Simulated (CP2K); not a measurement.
**CH2BBrO2 (SMILES O=CB(O)Br) at AM1**

What is the energy change on altering one bond length of CH2BBrO2 at AM1? 

The results are computed with CP2K 2026.2.

6 further runs of the same task are left out: 6 set aside as unsound or not needed.

**1. Starting point**

The species is CH2BBrO2 (7 atoms), meant as a singlet with charge 0. As SMILES, `O=CB(O)Br`. Geometry: relaxed at GFN2-xTB. This is one conformer, not always the lowest.

Bond lengths: O1–C2 1.212 Å, C2–B3 1.612 Å, B3–O4 1.322 Å, B3–Br5 1.874 Å, C2–H6 1.111 Å, O4–H7 0.962 Å. Angles: O1–C2–B3 121.3°, C2–B3–O4 120.4°, C2–B3–Br5 120.7°, O4–B3–Br5 118.9°, O1–C2–H6 119.4°, B3–C2–H6 119.3°, B3–O4–H7 117.5°.

**2. Energy and forces at AM1**

calc.inp

```
&GLOBAL
   PROJECT calc
   RUN_TYPE ENERGY_FORCE
   PRINT_LEVEL MEDIUM
&END

&FORCE_EVAL
   METHOD Quickstep
   &DFT
      CHARGE 0
      MULTIPLICITY 1
      &QS
         METHOD AM1
         EPS_DEFAULT 1.0E-10
         &SE
            &COULOMB
               CUTOFF [angstrom] 50
               RC_RANGE [angstrom] 0
            &END
            &EXCHANGE
               CUTOFF [angstrom] 50
               RC_RANGE [angstrom] 0
            &END
         &END
      &END
      &POISSON
         PERIODIC NONE
         POISSON_SOLVER ANALYTIC
      &END
      &SCF
         SCF_GUESS ATOMIC
         EPS_SCF 1.0E-06
         MAX_SCF 100
         &DIAGONALIZATION
            ALGORITHM STANDARD
         &END
         &MIXING
            METHOD DIRECT_P_MIXING
            ALPHA 0.4
         &END
      &END
      &PRINT
         &MOMENTS
            PERIODIC F
            REFERENCE COM
            MAX_MOMENT 1
         &END
         &MO ON
            ENERGIES T
            OCCUPATION_NUMBERS T
            NDIGITS 6
            &EACH
               QS_SCF 0
            &END
            ADD_LAST NUMERIC
         &END
         &HIRSHFELD OFF
         &END
      &END
   &END
   &SUBSYS
      &CELL
         ABC [angstrom] 11 13.5 13.3
         PERIODIC NONE
      &END
      &COORD
         O      5.523680     4.989500     7.752475
         C      5.309470     6.152960     7.487235
         B      5.476840     6.713110     5.985515
         O      5.846870     5.905000     5.006385
         Br     5.151840     8.516650     5.595815
         H      4.990180     6.847130     8.293615
         H      6.009820     4.983350     5.228145
      &END
   &END
   &PRINT
      &FORCES ON
      &END
   &END
&END
```

Started as:

```console
OMP_NUM_THREADS=1 cp2k.psmp -i calc.inp > calc.out 2>&1
```

Output:

```text
CP2K| version string:                                       CP2K version 2026.2
[...]
 GLOBAL| Method name                                                        CP2K
[...]
 GLOBAL| Run type                                                   ENERGY_FORCE
[...]
                             - Atoms:                                          7
[...]
                             - Spherical basis functions:                     22
[...]
 Number of electrons:                                                         28
[...]
     1 P_Mix/Diag. 0.40E+00    0.0     0.74544127       -38.8427947545 -3.88E+01
[...]
    21 DIIS/Diag.  0.85E-07    0.0     0.00000013       -44.8778942929 -1.05E-12
  *** SCF run converged in    21 steps ***
  Core-core repulsion energy [eV]:                           1796.73365072011643
  Core Hamiltonian energy [eV]:                             -2002.20695819537559
  Two-electron integral energy [eV]:                        -2031.43260160447699
  Electronic energy [eV]:                                   -3017.92325899761408
  Total energy [eV]:                                        -1221.18960827749765
  Atomic reference energy [eV]:                              1215.97787544056132
  Heat of formation [kcal/mol]:                              -120.18542389552219
[...]
 SE_DIPOLE| Moment [Debye]          0.01913460       0.25910665      -0.33075337
 SE_DIPOLE| Derivative [a.u.]       0.00000000       0.00000000       0.00000000
 ENERGY| Total FORCE_EVAL ( QS ) energy [hartree]            -44.877894292879475
 FORCES| Atomic forces [hartree/bohr]
 FORCES|   Atom     x               y               z               |f|
 FORCES|      1  8.56396342E-03 -3.52658270E-02 -2.20597664E-03   3.63577551E-02
 FORCES|      2 -4.51462690E-03  3.88502291E-02 -2.30672982E-02   4.54072946E-02
 FORCES|      3 -2.01211835E-03 -2.20214864E-02  3.59394278E-02   4.21975941E-02
 FORCES|      4  3.57568655E-03  1.28216984E-03 -1.99291308E-02   2.02879212E-02
 FORCES|      5 -1.74944638E-03  7.12281431E-03  7.77025002E-04   7.37555518E-03
 FORCES|      6 -4.93119892E-04  7.71371218E-03 -6.17300478E-03   9.89194171E-03
 FORCES|      7 -3.37033845E-03  2.31838791E-03  1.46589576E-02   1.52190388E-02
 FORCES| Sum     6.93889390E-17 -1.66533454E-16  7.70217223E-16
 FORCES| Total atomic force                                       7.91064338E-16
[...]
```

Wall time 0.22 s (1 thread of Arm Neoverse V2, shared host).

**3. The distorted shape at the same level**

calc.inp

```
&FORCE_EVAL
 METHOD QUICKSTEP
 &DFT
  &QS
   METHOD AM1
   EPS_DEFAULT 1.0E-10
   &SE
    &COULOMB
     CUTOFF [angstrom] 50
     RC_RANGE [angstrom] 0
    &END
    &EXCHANGE
     CUTOFF [angstrom] 50
     RC_RANGE [angstrom] 0
    &END
   &END
  &END
  ! no periodic images
  &POISSON
   PERIODIC NONE
   POISSON_SOLVER ANALYTIC
  &END
  ! SCF settings
  &SCF
   SCF_GUESS ATOMIC
   EPS_SCF 1.0E-06
   MAX_SCF 100
   &DIAGONALIZATION
    ALGORITHM STANDARD
   &END
   &MIXING
    METHOD DIRECT_P_MIXING
    ALPHA 0.4
   &END
  &END
  &PRINT
   &MOMENTS
    PERIODIC F
    REFERENCE COM
    MAX_MOMENT 1
   &END
   &MO ON
    ENERGIES T
    OCCUPATION_NUMBERS T
    NDIGITS 6
    &EACH
     QS_SCF 0
    &END
    ADD_LAST NUMERIC
   &END
   &HIRSHFELD OFF
   &END
  &END
 &END
 ! atoms, cell and kinds
 &SUBSYS
  &CELL
   ABC 11 13.6 13.3
   PERIODIC NONE
  &END
  &COORD
   O      5.515536     5.085562     7.752475
   C      5.301326     6.249022     7.487235
   B      5.468696     6.809172     5.985515
   O      5.838726     6.001062     5.006385
   Br     5.143696     8.612712     5.595815
   H      4.982036     6.943192     8.293615
   H      6.017964     4.987288     5.250311
  &END
 &END
 &PRINT
  &FORCES ON
  &END
 &END
&END
&GLOBAL
 PROJECT_NAME calc
 RUN_TYPE ENERGY_FORCE
 PRINT_LEVEL MEDIUM
&END
```

Started as:

```console
OMP_NUM_THREADS=1 cp2k.psmp calc.inp > calc.out
```

Output:

```text
CP2K| version string:                                       CP2K version 2026.2
[...]
 GLOBAL| Method name                                                        CP2K
[...]
 GLOBAL| Run type                                                   ENERGY_FORCE
[...]
                             - Atoms:                                          7
[...]
                             - Spherical basis functions:                     22
[...]
 Number of electrons:                                                         28
[...]
     1 P_Mix/Diag. 0.40E+00    0.0     0.72819384       -38.9022888171 -3.89E+01
[...]
    20 DIIS/Diag.  0.24E-06    0.0     0.00000098       -44.8719447536 -9.02E-12
  *** SCF run converged in    20 steps ***
  Core-core repulsion energy [eV]:                           1791.16691911090197
  Core Hamiltonian energy [eV]:                             -2001.58544925923388
  Two-electron integral energy [eV]:                        -2021.21836586452741
  Electronic energy [eV]:                                   -3012.19463219149793
  Total energy [eV]:                                        -1221.02771308059573
  Atomic reference energy [eV]:                              1215.97787544056132
  Heat of formation [kcal/mol]:                              -116.45203166781188
[...]
 SE_DIPOLE| Moment [Debye]         -0.02265713       0.42844979      -0.31010866
 SE_DIPOLE| Derivative [a.u.]       0.00000000       0.00000000       0.00000000
 ENERGY| Total FORCE_EVAL ( QS ) energy [hartree]            -44.871944753608211
 FORCES| Atomic forces [hartree/bohr]
 FORCES|   Atom     x               y               z               |f|
 FORCES|      1  8.74399325E-03 -3.58186733E-02 -2.49620762E-03   3.69549162E-02
 FORCES|      2 -4.64986900E-03  3.96947138E-02 -2.33514544E-02   4.62880331E-02
 FORCES|      3 -4.08749817E-04 -2.67798290E-02  3.31453744E-02   4.26138729E-02
 FORCES|      4  1.26244003E-02 -5.35329212E-02 -3.43508956E-03   5.51085200E-02
 FORCES|      5 -1.80074144E-03  7.32616759E-03  8.09572323E-04   7.58754299E-03
 FORCES|      6 -4.90302627E-04  7.61670478E-03 -6.07413672E-03   9.75447206E-03
 FORCES|      7 -1.40187306E-02  6.14938373E-02  1.40194150E-03   6.30871007E-02
 FORCES| Sum    -8.32667268E-17  3.88578059E-16  3.95516953E-16
 FORCES| Total atomic force                                       5.60678085E-16
[...]
```

Wall time 0.2 s (1 thread of Arm Neoverse V2, shared host).

**4. Outcome**

Level: AM1.

| quantity | value |
| --- | --- |
| first shape: total energy | -44.87789 Eh |
| first shape: dipole moment | 0.42 D |
| first shape: HOMO energy | -10.45 eV |
| first shape: heat of formation at this unrelaxed shape | -120.2 kcal/mol |
| first shape: largest force on an atom | 2.335 eV/Å |
| distorted shape: total energy | -44.87194 Eh |
| distorted shape: dipole moment | 0.53 D |
| distorted shape: HOMO energy | -10.43 eV |
| distorted shape: heat of formation at this unrelaxed shape | -116.5 kcal/mol |
| distorted shape: largest force on an atom | 3.244 eV/Å |
| energy change with the O4–H7 bond stretched from 0.962 to 1.058 Å | 0.162 eV |

With the O4–H7 bond stretched from 0.962 to 1.058 Å the energy rises by 0.16 eV (15.6 kJ/mol). The first shape isn't relaxed at this level, so the change isn't measured from a minimum. The largest force (first shape) is 2.33 eV/Å: the shape isn't a stationary point for this species at this level.
